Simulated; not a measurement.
# AgSnF6: the cost of one run

Method: reference: DFT r2SCAN, plane waves, PAW, scalar-relativistic, no spin polarisation.

1 further run of the same task is left out (set aside as unsound or not needed).

## Step 1: The starting structure

Symmetry: R-3, No. 148, trigonal system. The conventional cell has a = 5.344 Å, b = 5.344 Å, c = 14.400 Å, α = 90.00°, β = 90.00°, γ = 120.00°. F (site symmetry 1) has 1 Sn at 2.05 Å and 1 Ag at 2.43 Å as nearest neighbours. Ag (site symmetry -3) is surrounded by 6 F at 2.43 Å. Sn (site symmetry -3) has 6 F at 2.05 Å as nearest neighbours.

As a file:

```cif
data_structure
_symmetry_space_group_name_H-M 'P 1'
_symmetry_Int_Tables_number 1
_cell_length_a 5.3439
_cell_length_b 5.3439
_cell_length_c 5.7060
_cell_angle_alpha 117.922
_cell_angle_beta 90.000
_cell_angle_gamma 120.000
_cell_volume 118.71
loop_
_atom_site_label
_atom_site_type_symbol
_atom_site_fract_x
_atom_site_fract_y
_atom_site_fract_z
_atom_site_occupancy
F1 F 0.42100 0.23000 0.24900 1
F2 F 0.01900 0.44000 0.24900 1
F3 F 0.80900 0.82800 0.24900 1
F4 F 0.57900 0.77000 0.75100 1
F5 F 0.98100 0.56000 0.75100 1
F6 F 0.19100 0.17200 0.75100 1
Ag1 Ag 0.50000 0.00000 0.50000 1
Sn1 Sn 0.00000 0.00000 0.00000 1
```

## Step 2: Reference

Contents of input.yaml:

```yaml
crystal:
  lattice:
    - [5.34394, 0.0, 0.0]
    - [-2.67197, 4.627991, 0.0]
    - [0.0, -3.085324, 4.799923]
  atoms:
    - { symbol: F, position: [0.421, 0.23, 0.249] }
    - { symbol: F, position: [0.019, 0.44, 0.249] }
    - { symbol: F, position: [0.809, 0.828, 0.249] }
    - { symbol: F, position: [0.579, 0.77, 0.751] }
    - { symbol: F, position: [0.981, 0.56, 0.751] }
    - { symbol: F, position: [0.191, 0.172, 0.751] }
    - { symbol: Ag, position: [0.5, 0.0, 0.5] }
    - { symbol: Sn, position: [0.0, 0.0, 0.0] }
  symmetry: { tolerance: 0.0003 }
kpoints:
  mp_grid: { grid: [5, 5, 5], shift: [0, 0, 0] }
magnetization:
  spin_polarized: false
scf:
  occupations: { method: cold, width: 0.2693 }
hamiltonian:
  pseudopotentials: { kind: paw }
  xc: r2scan
basis:
  ecutwfc: 500
output:
  forces: true
  stress: true
  eigenvalues: true
  write_density: true
  write_potential: true
  elf: true
  volumetric_format: npy
```

The run is started by

```console
> dft run input.yaml --threads 1 --pin off --max-ram 2560MiB --backend cpu --events-out ev --progress --plain --runs-dir out
```

Q: Estimate wall time and peak memory on 1 thread of Intel Xeon 6975P-C (Granite Rapids), shared host.

About 13 s, with a peak of 0.81 GiB.
